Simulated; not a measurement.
# AcN (CsCl type): how the settings move a single-point run, part 2 of 2

How sensitive is a single-point run of AcN (CsCl type) to its settings? A reference run comes first, then five runs with altered input.

Reference level DFT r2SCAN, scalar-relativistic, plane waves, PAW. The steps go on from the part before.

### Step 6. Variant: ecutwfc 51.4 Ry, scf.algorithm density_mixing, mixing.algorithm anderson, mixing.beta 0.7, mixing.ndim 2

The input, input.yaml:

```yaml
crystal:
  lattice:
    - [3.2948424641, 0.0, 0.0]
    - [0.0, 3.2948424641, 0.0]
    - [0.0, 0.0, 3.2948424641]
  atoms:
    - { symbol: Ac, position: [0.0, 0.0, 0.0] }
    - { symbol: "N", position: [0.5, 0.5, 0.5] }
basis:
  ecutwfc: "51.4 Ry"
  ecutrho_ratio: 5
kpoints:
  mp_grid: { grid: [10, 10, 10] }
hamiltonian:
  xc: r2scan
scf:
  occupations: { method: gaussian, width: 0.05 }
  algorithm: density_mixing
  mixing: { algorithm: anderson, beta: 0.7, ndim: 2 }
output:
  forces: true
  stress: true
```

Command:

```console
$ dft run input.yaml --threads 2 --pin off --max-ram 3072MiB --backend cpu --events-out ev --progress --plain --runs-dir out
```

Output:

```text
Warning: RAYON_NUM_THREADS=2 ignored (pool sized by the plan → 2); use --threads N
Engine: dft, aarch64-unknown-linux-gnu
Pseudopotentials: kind: paw
Pseudopotential: Ac, paw, valence charge 21, recommended cutoff 590 eV (normal), Ac.paw
Pseudopotential: N, paw, valence charge 5, recommended cutoff 500 eV (meta_gga), N.paw
Functional definition: r2SCAN
  parameter k0 = 0.174
  parameter k1 = 0.065
  parameter a1 = 4.9479
  exchange = r2scan_x(k0 = k0, k1 = k1, a1 = a1)
  correlation = r2scan_c
Crystal: 2 atoms, lattice volume = 35.769 Å³
Basis set: ecut = 699.3326265218916 eV, 1503 PW (Γ), exchange–correlation on 128×128×128 points (64 copies of the dense FFT grid, shifted against one another)
Bands: 17, of which v1, the nominal top of the filled ones, is band 13 counted from 1 (12 counted from 0)
Symmetry: 48 space group operations
Space group: Pm-3m (ITA 221), of the structure as read, at distance tolerance 3.3e-5 Å
k-points: 56 of 1000
Non-local potential: Ac, projectors of the file, l = 0: 3, l = 1: 3, l = 2: 3, l = 3: 3
Non-local potential: N, projectors of the file, l = 0: 2, l = 1: 2, l = 2: 1
PAW form: soft (Blöchl's): semilocal exchange-correlation on the pseudo side does not see the compensation charge
PAW frozen core: Ac, regenerated for the run's functional (the file was generated under x = pbe(κ = 0.804, μ = 0.2195149727645171), c = pbe(β = 0.06672455060314922))
PAW frozen core: N, regenerated for the run's functional (the file was generated under x = pbe(κ = 0.804, μ = 0.2195149727645171), c = pbe(β = 0.06672455060314922))
PAW one-centre angular grid: Ac, 590 points (default); XC on 224 Gauss nodes
PAW one-centre angular grid: N, 302 points (default); XC on 160 Gauss nodes
Initial density: superposition of atomic densities (chi_scale 0.1, normalization cell, long waves kept (reshape's long-wave potential 0.00 eV rms))
Initial wavefunctions: pseudopotential atomic-orbital guess
Functional: x = r2scan, c = r2scan; τ floored in thin density (d = 2e-4 eV/Å³)
iter 1 solved again at ethr=9.48e-4 eV; its pass at ethr=3.10e-3 eV (dr2=2.46e-1 eV) is discarded
SCF iter   1: F=—  HF=-16428.566285 eV  |F-HF|=—  |Δ(HF+E_count)|=         —  Δρ=3.52e-2  dr2=2.46e-1  dr2_τ=4.65e-2  ethr=9.48e-4  ⟨swp⟩=1.0  Hψ=8259  notcnv=0
preconditioner: auto → Kerker (q_TF=auto, 2.587 Å⁻¹)  [metal: Δε(μ)=0.059 eV  Ē_g=13.388 eV  σ=0.050 eV  W_gap=0.49  n_scr=6 (ndim 2)  ℏωp=23.2 eV  f_vac=0.000  D(μ)=0.32/eV (n_scr^D=0)]
SCF iter   2: F=—  HF=-16428.912935 eV  |F-HF|=—  |Δ(HF+E_count)|=   3.47e-1  Δρ=1.90e-2  dr2=1.48e-1  dr2_τ=3.82e-3  ethr=9.46e-4  ⟨swp⟩=3.0  Hψ=1681  notcnv=0  κ⁻¹=1.0e0(r=1)
preconditioner: auto → Resta (q_TF=auto, 2.587 Å⁻¹)  ε∞=4.0  [insulator: Δε(μ)=0.064 eV  Ē_g=13.441 eV  σ=0.050 eV  W_gap=0.59  n_scr=6 (ndim 2)  ℏωp=23.2 eV  f_vac=0.000  D(μ)=0.25/eV (n_scr^D=0)  ε∞_Penn≈4.0]
SCF iter   3: F=—  HF=-16428.946803 eV  |F-HF|=—  |Δ(HF+E_count)|=   3.39e-2  Δρ=1.39e-2  dr2=4.32e-2  dr2_τ=9.26e-3  ethr=5.68e-4  ⟨swp⟩=3.1  Hψ=1560  notcnv=0  κ⁻¹=1.0e0(r=1)
SCF iter   4: F=—  HF=-16428.948533 eV  |F-HF|=—  |Δ(HF+E_count)|=   1.73e-3  Δρ=5.42e-3  dr2=1.37e-2  dr2_τ=9.16e-4  ethr=1.66e-4  ⟨swp⟩=2.2  Hψ=1427  notcnv=0  κ⁻¹=1.0e0(r=1)
SCF iter   5: F=—  HF=-16428.950092 eV  |F-HF|=—  |Δ(HF+E_count)|=   1.56e-3  Δρ=3.09e-3  dr2=2.26e-3  dr2_τ=1.46e-4  ethr=5.27e-5  ⟨swp⟩=1.9  Hψ=1236  notcnv=0  κ⁻¹=1.0e0(r=1)
SCF iter   6: F=—  HF=-16428.951371 eV  |F-HF|=—  |Δ(HF+E_count)|=   1.28e-3  Δρ=1.30e-3  dr2=7.59e-4  dr2_τ=5.41e-5  ethr=8.70e-6  ⟨swp⟩=2.5  Hψ=1294  notcnv=0  κ⁻¹=1.0e0(r=1)
SCF iter   7: F=—  HF=-16428.951570 eV  |F-HF|=—  |Δ(HF+E_count)|=   1.98e-4  Δρ=9.90e-4  dr2=2.66e-4  dr2_τ=5.82e-5  ethr=2.92e-6  ⟨swp⟩=2.0  Hψ=1175  notcnv=0  κ⁻¹=1.0e0(r=1)
SCF iter   8: F=—  HF=-16428.951564 eV  |F-HF|=—  |Δ(HF+E_count)|=   6.05e-6  Δρ=3.83e-4  dr2=5.68e-5  dr2_τ=3.49e-6  ethr=1.02e-6  ⟨swp⟩=2.0  Hψ=1178  notcnv=0  κ⁻¹=1.0e0(r=1)
SCF iter   9: F=—  HF=-16428.951589 eV  |F-HF|=—  |Δ(HF+E_count)|=   2.52e-5  Δρ=2.10e-4  dr2=1.11e-5  dr2_τ=6.26e-7  ethr=2.19e-7  ⟨swp⟩=2.0  Hψ=1126  notcnv=0  κ⁻¹=1.0e0(r=1)
SCF iter  10: F=—  HF=-16428.951598 eV  |F-HF|=—  |Δ(HF+E_count)|=   8.91e-6  Δρ=8.55e-5  dr2=3.21e-6  dr2_τ=2.95e-7  ethr=4.28e-8  ⟨swp⟩=2.6  Hψ=1355  notcnv=0  κ⁻¹=1.0e0(r=1)
SCF iter  11: F=—  HF=-16428.951599 eV  |F-HF|=—  |Δ(HF+E_count)|=   9.71e-7  Δρ=6.58e-5  dr2=1.34e-6  dr2_τ=2.80e-7  ethr=1.24e-8  ⟨swp⟩=2.0  Hψ=1180  notcnv=0  κ⁻¹=1.0e0(r=1)
SCF iter  12: F=—  HF=-16428.951599 eV  |F-HF|=—  |Δ(HF+E_count)|=   9.50e-8  Δρ=2.42e-5  dr2=2.00e-7  dr2_τ=1.15e-8  ethr=5.15e-9  ⟨swp⟩=2.0  Hψ=1170  notcnv=0  κ⁻¹=1.0e0(r=1)
SCF iter  13: F=-16428.951599 eV  HF=-16428.951599 eV  |F-HF|=4.00e-8  |Δ(HF+E_count)|=   9.74e-8  Δρ=1.31e-5  dr2=4.38e-8  dr2_τ=2.21e-9  ethr=3.85e-10  ⟨swp⟩=5.0  Hψ=3497  notcnv=0
SCF 1 converged in 13 iterations: F = -16428.951599 eV  dr2 = 4.38e-8
SCF converged after 13 iterations
Stability not checked: this state was not tested for a lower state beside it, because the mixer in use, unlike msr1, does not test its closes by its own steps (another_mixer; see scf.mixing.algorithm and scf.lower_state_search)
Free energy (F): -16428.951599 eV
Harris-Foulkes:  -16428.951599 eV  (|F-HF|=4.00e-8)
Internal energy: -16428.951205 eV  (E = F + TS)
E sigma→0 (E₀):  -16428.951402 eV
Entropy (-TS):   -0.000394 eV (-0.197 meV/atom)
Fermi energy:    17.283862 eV
--- Per-component energies (eV) ---
  E_band       = -496.475721
  E_kinetic    = 529.065203
  E_local      = -2892.831713  (includes V_loc(G=0)·N_el)
  E_nonlocal   = 673.618401
  E_hartree    = 985.497274
  E_xc         = -665.925662
  E_vxc        = -337.390263  (∫ρ·V_xc dr)
  E_paw        = -11801.469557  (= ΣΔE_a)
  E_vpaw       = -460.671636  (= ΣTr[D̂ρ^β])
  E_aug_tail   = 0.000206  (compensation charges beyond the density's cutoff)
  E_vtau       = 20.740760  (kinetic-family band-sum trace: ∫τ·v_τ [+ j·A + Jᵃ·Aᵃ] dr)
  E_ewald      = -3257.200787
  E_core_change = 0.295431  (= ΣΔE_core)
  E_smearing   = -0.000394  (= −TS)
  E_closure    = 0.000000  (closes the sum)
  Σ components = -16428.951599   (vs F -16428.951599, Δ=0.00e0)
--- Forces (eV/Å), atoms counted from 1 ---
  atom   1  Ac    -0.00000000     0.00000000    -0.00000000
  atom   2  N      0.00000000     0.00000000     0.00000000
  max |Σ_I F_I| component: 1.18e-29 eV/Å
--- Stress (GPa, compression-positive) ---
        0.053802      -0.000000       0.000000
       -0.000000       0.053802      -0.000000
        0.000000       0.000000       0.053802
  P = ⅓ Tr σ = 0.0538 GPa (0.538 kbar)
```

Run time: 11 s. Hardware: 2 threads of Arm Neoverse N1, shared host; peak memory 0.55 GiB.

Changing the cutoff, solver and mixing moves the energy by -1.4 meV/atom. More plane waves (699.333 against 600 eV) lower the energy, so the reference carries about that much basis error.

### Step 7. Variant: occupations.method tetrahedron_uncorrected, width left out

The input, input.yaml:

```yaml
crystal:
  lattice:
    - [3.2948424641, 0.0, 0.0]
    - [0.0, 3.2948424641, 0.0]
    - [0.0, 0.0, 3.2948424641]
  atoms:
    - { symbol: Ac, position: [0.0, 0.0, 0.0] }
    - { symbol: "N", position: [0.5, 0.5, 0.5] }
basis:
  ecutwfc: 600
  ecutrho_ratio: 5
kpoints:
  mp_grid: { grid: [10, 10, 10] }
hamiltonian:
  xc: r2scan
scf:
  occupations: { method: tetrahedron_uncorrected }
output:
  forces: true
  stress: true
```

Command:

```console
$ dft run input.yaml --threads 2 --pin off --max-ram 3072MiB --backend cpu --events-out ev --progress --plain --runs-dir out
```

Output:

```text
Warning: RAYON_NUM_THREADS=2 ignored (pool sized by the plan → 2); use --threads N
Engine: dft, aarch64-unknown-linux-gnu
Pseudopotentials: kind: paw
Pseudopotential: Ac, paw, valence charge 21, recommended cutoff 590 eV (normal), Ac.paw
Pseudopotential: N, paw, valence charge 5, recommended cutoff 500 eV (meta_gga), N.paw
Functional definition: r2SCAN
  parameter k0 = 0.174
  parameter k1 = 0.065
  parameter a1 = 4.9479
  exchange = r2scan_x(k0 = k0, k1 = k1, a1 = a1)
  correlation = r2scan_c
Crystal: 2 atoms, lattice volume = 35.769 Å³
Basis set: ecut = 600 eV, 1213 PW (Γ), exchange–correlation on 120×120×120 points (64 copies of the dense FFT grid, shifted against one another)
Bands: 17, of which v1, the nominal top of the filled ones, is band 13 counted from 1 (12 counted from 0)
Symmetry: 48 space group operations
Space group: Pm-3m (ITA 221), of the structure as read, at distance tolerance 3.3e-5 Å
k-points: 56 of 1000
Non-local potential: Ac, projectors of the file, l = 0: 3, l = 1: 3, l = 2: 3, l = 3: 3
Non-local potential: N, projectors of the file, l = 0: 2, l = 1: 2, l = 2: 1
PAW form: soft (Blöchl's): semilocal exchange-correlation on the pseudo side does not see the compensation charge
PAW frozen core: Ac, regenerated for the run's functional (the file was generated under x = pbe(κ = 0.804, μ = 0.2195149727645171), c = pbe(β = 0.06672455060314922))
PAW frozen core: N, regenerated for the run's functional (the file was generated under x = pbe(κ = 0.804, μ = 0.2195149727645171), c = pbe(β = 0.06672455060314922))
PAW one-centre angular grid: Ac, 590 points (default); XC on 224 Gauss nodes
PAW one-centre angular grid: N, 302 points (default); XC on 160 Gauss nodes
Initial density: superposition of atomic densities (chi_scale 0.1, normalization cell, long waves kept (reshape's long-wave potential 0.00 eV rms))
Initial wavefunctions: pseudopotential atomic-orbital guess
Functional: x = r2scan, c = r2scan; τ floored in thin density (d = 2e-4 eV/Å³)
iter 1 solved again at ethr=9.51e-4 eV; its pass at ethr=3.10e-3 eV (dr2=2.47e-1 eV) is discarded
SCF iter   1: F=—  HF=-16428.562373 eV  |F-HF|=—  |Δ(HF+E_count)|=         —  Δρ=3.52e-2  dr2=2.46e-1  dr2_τ=4.68e-2  ethr=9.51e-4  ⟨swp⟩=1.0  Hψ=8199  notcnv=0
preconditioner: auto → none  [metal: no gap  n_scr=6 (ndim 8)  ℏωp=23.2 eV  f_vac=0.000  sad-step TF]
SCF iter   2: F=—  HF=-16428.883474 eV  |F-HF|=—  |Δ(HF+E_count)|=   3.21e-1  Δρ=2.34e-2  dr2=1.83e-1  dr2_τ=5.13e-3  ethr=9.47e-4  ⟨swp⟩=2.6  Hψ=1603  notcnv=0
SCF iter   3: F=—  HF=-16429.022734 eV  |F-HF|=—  |Δ(HF+E_count)|=   1.39e-1  Δρ=3.23e-2  dr2=4.34e-1  dr2_τ=4.03e-2  ethr=7.03e-4  ⟨swp⟩=3.7  Hψ=1818  notcnv=0  recentre
SCF iter   4: F=—  HF=-16428.934415 eV  |F-HF|=—  |Δ(HF+E_count)|=   8.83e-2  Δρ=1.25e-2  dr2=2.84e-2  dr2_τ=2.20e-3  ethr=7.03e-4  ⟨swp⟩=2.8  Hψ=1701  notcnv=0
SCF iter   5: F=—  HF=-16428.948529 eV  |F-HF|=—  |Δ(HF+E_count)|=   1.41e-2  Δρ=1.58e-3  dr2=1.22e-3  dr2_τ=5.87e-5  ethr=1.09e-4  ⟨swp⟩=2.7  Hψ=1716  notcnv=0
SCF iter   6: F=—  HF=-16428.948436 eV  |F-HF|=—  |Δ(HF+E_count)|=   9.31e-5  Δρ=4.86e-4  dr2=1.30e-4  dr2_τ=6.44e-6  ethr=4.70e-6  ⟨swp⟩=2.9  Hψ=1502  notcnv=0
SCF iter   7: F=—  HF=-16428.948428 eV  |F-HF|=—  |Δ(HF+E_count)|=   8.66e-6  Δρ=1.41e-4  dr2=1.15e-5  dr2_τ=1.72e-7  ethr=4.99e-7  ⟨swp⟩=2.1  Hψ=1351  notcnv=0
SCF iter   8: F=—  HF=-16428.948424 eV  |F-HF|=—  |Δ(HF+E_count)|=   3.46e-6  Δρ=2.63e-5  dr2=3.78e-7  dr2_τ=7.78e-9  ethr=4.44e-8  ⟨swp⟩=2.6  Hψ=1417  notcnv=0
SCF iter   9: F=-16428.948424 eV  HF=-16428.948424 eV  |F-HF|=6.53e-9  |Δ(HF+E_count)|=   7.89e-8  Δρ=5.09e-6  dr2=9.31e-9  dr2_τ=4.54e-10  ethr=3.85e-10  ⟨swp⟩=5.6  Hψ=3869  notcnv=0
SCF 1 converged in 9 iterations: F = -16428.948424 eV  dr2 = 9.31e-9
SCF converged after 9 iterations
Free energy (F): -16428.948424 eV
Harris-Foulkes:  -16428.948424 eV  (|F-HF|=6.53e-9)
Internal energy: -16428.948187 eV  (E = F + TS)
E sigma→0 (E₀):  -16428.948424 eV
Entropy (-TS):   -0.000237 eV (-0.119 meV/atom)
Fermi energy:    17.312279 eV
--- Per-component energies (eV) ---
  E_band       = -496.482262
  E_kinetic    = 529.031715
  E_local      = -2892.901023  (includes V_loc(G=0)·N_el)
  E_nonlocal   = 673.718898
  E_hartree    = 985.487034
  E_xc         = -665.912076
  E_vxc        = -337.370721  (∫ρ·V_xc dr)
  E_paw        = -11801.468056  (= ΣΔE_a)
  E_vpaw       = -460.673937  (= ΣTr[D̂ρ^β])
  E_aug_tail   = 0.000676  (compensation charges beyond the density's cutoff)
  E_vtau       = 20.738202  (kinetic-family band-sum trace: ∫τ·v_τ [+ j·A + Jᵃ·Aᵃ] dr)
  E_ewald      = -3257.200787
  E_core_change = 0.295431  (= ΣΔE_core)
  E_smearing   = -0.000237  (= −TS)
  E_closure    = -0.000000  (closes the sum)
  Σ components = -16428.948424   (vs F -16428.948424, Δ=0.00e0)
--- Forces (eV/Å), atoms counted from 1 ---
  atom   1  Ac    -0.00000000    -0.00000000     0.00000000
  atom   2  N      0.00000000     0.00000000     0.00000000
  max |Σ_I F_I| component: 1.18e-30 eV/Å
--- Stress (GPa, compression-positive) ---
        0.041973       0.000000       0.000000
        0.000000       0.041973       0.000000
        0.000000       0.000000       0.041973
  P = ⅓ Tr σ = 0.0420 GPa (0.420 kbar)
--- Band table (eV; the first three rows and the last of 56) ---
  k-point 0: bands = ["-57.7437", "-57.7437", "-57.7025", "-57.7025", "-57.7025", "-18.5734", "3.4054", "3.4054", "3.4054", "3.9753", "17.1541", "17.1541", "17.3804", "17.3804", "17.3804", "21.8704", "23.3032"]
  k-point 1: bands = ["-57.7437", "-57.7429", "-57.7026", "-57.7026", "-57.7025", "-18.5454", "2.5810", "3.4452", "3.4452", "4.6052", "16.7030", "17.2348", "17.2714", "17.2714", "17.8166", "22.4852", "23.1266"]
  k-point 2: bands = ["-57.7436", "-57.7409", "-57.7030", "-57.7030", "-57.7024", "-18.4712", "1.4770", "3.5516", "3.5516", "5.2527", "15.6411", "16.9748", "16.9748", "17.4666", "19.1430", "22.6501", "23.2767"]
  k-point 55: bands = ["-57.7312", "-57.7312", "-57.7055", "-57.7055", "-57.7055", "-17.7015", "1.4164", "1.4164", "1.4164", "4.9218", "13.0823", "13.0823", "13.0823", "23.8139", "23.8139", "23.8139", "24.5533"]
```

It took 8.6 s on 2 threads of Arm Neoverse N1, shared host; peak memory 0.5 GiB.

Changing the smearing leaves the energy as it was (+0.1 meV/atom).

### Step 8. Comparison

The summary covers parts 1 to 2.

```csv
run,ending,energy change,pressure (GPa),gap (eV),force (eV/Å),cycles,time
reference,converged,0,0.0,0.00,0.00,9,8.6 s
1: accuracy low,converged,0.0 meV/atom,0.0,0.00,0.00,9,7.8 s
2: chi_scale 0.3,converged,0.0 meV/atom,0.0,0.00,0.00,8,8 s
"3: ecutwfc 250 eV, occupations.method tetrahedron, width left out",converged,+9.56 eV/atom (σ→0),-1.5,0.00,0.00,9,2.6 s
"4: ecutwfc 51.4 Ry, scf.algorithm density_mixing, mixing.algorithm anderson, mixing.beta 0.7, mixing.ndim 2",converged,-1.4 meV/atom,0.1,0.00,0.00,13,11 s
"5: occupations.method tetrahedron_uncorrected, width left out",converged,+0.1 meV/atom (σ→0),0.0,0.00,0.00,9,8.6 s
```

Residual by cycle in the longest SCF loop of each run; runs are numbered as in the table. The quantity is the density residual dr2, in eV.

```csv
cycle,reference,run 1,run 2,run 3,run 4,run 5
1,0.246,0.246,72.9,2.52,0.246,0.246
2,0.179,0.179,0.706,0.801,0.148,0.183
3,0.434,0.434,0.122,2.09,0.0432,0.434
4,0.0275,0.0275,0.00818,0.00899,0.0137,0.0284
5,0.00143,0.00143,3.9e-4,0.00232,0.00226,0.00122
6,1.5e-4,1.5e-4,1.3e-5,3.1e-4,7.6e-4,1.3e-4
8,2.9e-7,2.9e-7,5.0e-9,1.8e-7,5.7e-5,3.8e-7
9,2.9e-9,2.9e-9,-,6.4e-11,1.1e-5,9.3e-9
10,-,-,-,-,3.2e-6,-
11,-,-,-,-,1.3e-6,-
12,-,-,-,-,2.0e-7,-
13,-,-,-,-,4.4e-8,-
```

**Reading.** Run 3 ran under the cutoff that the potentials recommend, as the log warns, so basis error is mixed into its values. Of the variants the dearest is «ecutwfc 51.4 Ry, scf.algorithm density_mixing, mixing.algorithm anderson, mixing.beta 0.7, mixing.ndim 2» (11 s), the cheapest «ecutwfc 250 eV, occupations.method tetrahedron, width left out» (2.6 s), on a shared host.
